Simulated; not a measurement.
# Ga3O2: what a guessed cell relaxes into

Where does this trial cell of Ga3O2 go when cell and atoms are let free?

Computed with an electronic-structure code (DFT PBE, scalar-relativistic, plane waves, PAW, unless a step's input says otherwise).

### Step 1. The structure to begin with

Symmetry: P-3m1, No. 164, trigonal system. Conventional cell: a = 4.055 Å, b = 4.055 Å, c = 6.424 Å, α = 90.00°, β = 90.00°, γ = 120.00°. Around Ga (site symmetry 3m) lie 4 O at 2.52 to 2.61 Å and 3 Ga at 2.88 Å. Around Ga (site symmetry -3m) lie 6 O at 2.74 Å. O (site symmetry 3m) has 7 Ga at 2.52 to 2.74 Å as nearest neighbours.

As a file:

```cif
data_structure
_symmetry_space_group_name_H-M 'P 1'
_symmetry_Int_Tables_number 1
_cell_length_a 4.0553
_cell_length_b 4.0553
_cell_length_c 6.4238
_cell_angle_alpha 90.000
_cell_angle_beta 90.000
_cell_angle_gamma 120.000
_cell_volume 91.49
loop_
_atom_site_label
_atom_site_type_symbol
_atom_site_fract_x
_atom_site_fract_y
_atom_site_fract_z
_atom_site_occupancy
Ga1 Ga 0.33333 0.66667 0.63003 1
Ga2 Ga 0.00000 0.00000 0.00000 1
Ga3 Ga 0.66667 0.33333 0.36997 1
O1 O 0.33333 0.66667 0.22304 1
O2 O 0.66667 0.33333 0.77696 1
```

A structure generator made this guess: species swapped into a database cell of Mg3Bi2 (P-3m1, No. 164), with Ga on the Mg sites and O on the Bi sites. The dimensions are guesses.

### Step 2. Probe: one point on a coarse mesh

input.yaml

```yaml
crystal:
  lattice:
    - [4.05527995, 0.0, 0.0]
    - [-2.02763998, 3.51197546, 0.0]
    - [0.0, 0.0, 6.42379941]
  atoms:
    - { symbol: Ga, position: [0.33333333, 0.66666667, 0.63003457] }
    - { symbol: Ga, position: [0.0, 0.0, 0.0] }
    - { symbol: Ga, position: [0.66666667, 0.33333333, 0.36996543] }
    - { symbol: O, position: [0.33333333, 0.66666667, 0.22304016] }
    - { symbol: O, position: [0.66666667, 0.33333333, 0.77695984] }
basis:
  ecutwfc: 420
kpoints:
  mp_grid: { grid: [6, 6, 4] }
hamiltonian:
  xc: pbe
scf:
  occupations: { method: gaussian, width: 0.1 }
  lower_state_search: "off"
output:
  forces: true
  stress: true
  eigenvalues: true
```

On the command line:

```
$ dft run input.yaml --threads 1 --pin off --max-ram 2560MiB --backend cpu --events-out ev --progress --plain --runs-dir out
```

The program printed, shortened:

```text
[...]
SCF converged after 7 iterations
Free energy (F): -12479.901383 eV
[...]
E sigma→0 (E₀):  -12479.895451 eV
Entropy (-TS):   -0.011863 eV (-2.373 meV/atom)
Fermi energy:    5.768861 eV
[...]
--- Forces (eV/Å), atoms counted from 1 ---
  atom   1  Ga     0.00000000     0.00000000     0.84573659
  atom   2  Ga     0.00000000     0.00000000     0.00000000
  atom   3  Ga    -0.00000000    -0.00000000    -0.84573659
  atom   4  O      0.00000000    -0.00000000     0.37292846
  atom   5  O     -0.00000000     0.00000000    -0.37292846
[...]
--- Stress (GPa, compression-positive) ---
       -9.806840      -0.000000      -0.000000
       -0.000000      -9.806840      -0.000000
       -0.000000      -0.000000      -4.178982
  P = ⅓ Tr σ = -7.9309 GPa (-79.309 kbar)
--- Band table (eV; the first three rows and the last of 24) ---
[...]
```

It took 3.7 s on 1 thread of Intel Xeon Platinum 8259CL at 2.50GHz (Skylake/Cascade Lake), shared host; peak memory 0.4 GiB.

The probe gives pressure -7.9 GPa, largest force 0.85 eV/Å, gap on this mesh none (metal). A guess like this is first relaxed loosely on the coarse mesh.

### Step 3. Spin check on a coarse mesh

input.yaml: that of step 2 with these lines changed.

```diff
@@ -9,4 +9,4 @@
     - { symbol: Ga, position: [0.66666667, 0.33333333, 0.36996543] }
-    - { symbol: O, position: [0.33333333, 0.66666667, 0.22304016] }
-    - { symbol: O, position: [0.66666667, 0.33333333, 0.77695984] }
+    - { symbol: O, position: [0.33333333, 0.66666667, 0.22304016], spin: 1.0 }
+    - { symbol: O, position: [0.66666667, 0.33333333, 0.77695984], spin: 1.0 }
 basis:
@@ -24 +24,4 @@
   eigenvalues: true
+  populations: true
+magnetization:
+  spin_polarized: true
```

On the command line:

```
$ dft run input.yaml --threads 1 --pin off --max-ram 2560MiB --backend cpu --events-out ev --progress --plain --runs-dir out
```

The program printed, shortened:

```text
[...]
SCF converged after 20 iterations
Magnetization: 0.0000 μB (25.5000 up, 25.5000 down)
Absolute magnetization: 0.0000 μB (∫|ρ↑−ρ↓|, with the PAW one-centre terms)
Spin contamination: 0.0000 ħ² per cell (⟨S²⟩ above its minimum at these occupations)
[...]
       -0.000000      -9.806729      -0.000000
       -0.000000      -0.000000      -4.179044
  P = ⅓ Tr σ = -7.9308 GPa (-79.308 kbar)
--- Band table (eV; the first three rows and the last of 48) ---
[...]
--- Löwdin populations: 5 sites ---
  site symbol       q [e]    m [muB]
     0     Ga     12.6123     0.0000
     1     Ga     12.5657    -0.0000
     2     Ga     12.6123     0.0000
     3      O      6.5547     0.0000
     4      O      6.5547     0.0000
  spilling = 0.001968 (of n_electrons = 51.000000)
```

Wall time 16 s (1 thread of Intel Xeon Platinum 8259CL at 2.50GHz (Skylake/Cascade Lake), shared host); peak memory 0.46 GiB.

Site by site:

| atom | Löwdin electrons |
| --- | --- |
| Ga1 | 12.61 |
| Ga2 | 12.57 |
| Ga3 | 12.61 |
| O4 | 6.55 |
| O5 | 6.55 |

The same cell is solved with trial moments on O. The largest site moment that stays is 0.00 μB and the cell's total 0.00 μB. The workflow keeps spin only above 0.25 μB on a site, so the next run goes without spin.

(Continued in part 2 of 3.)
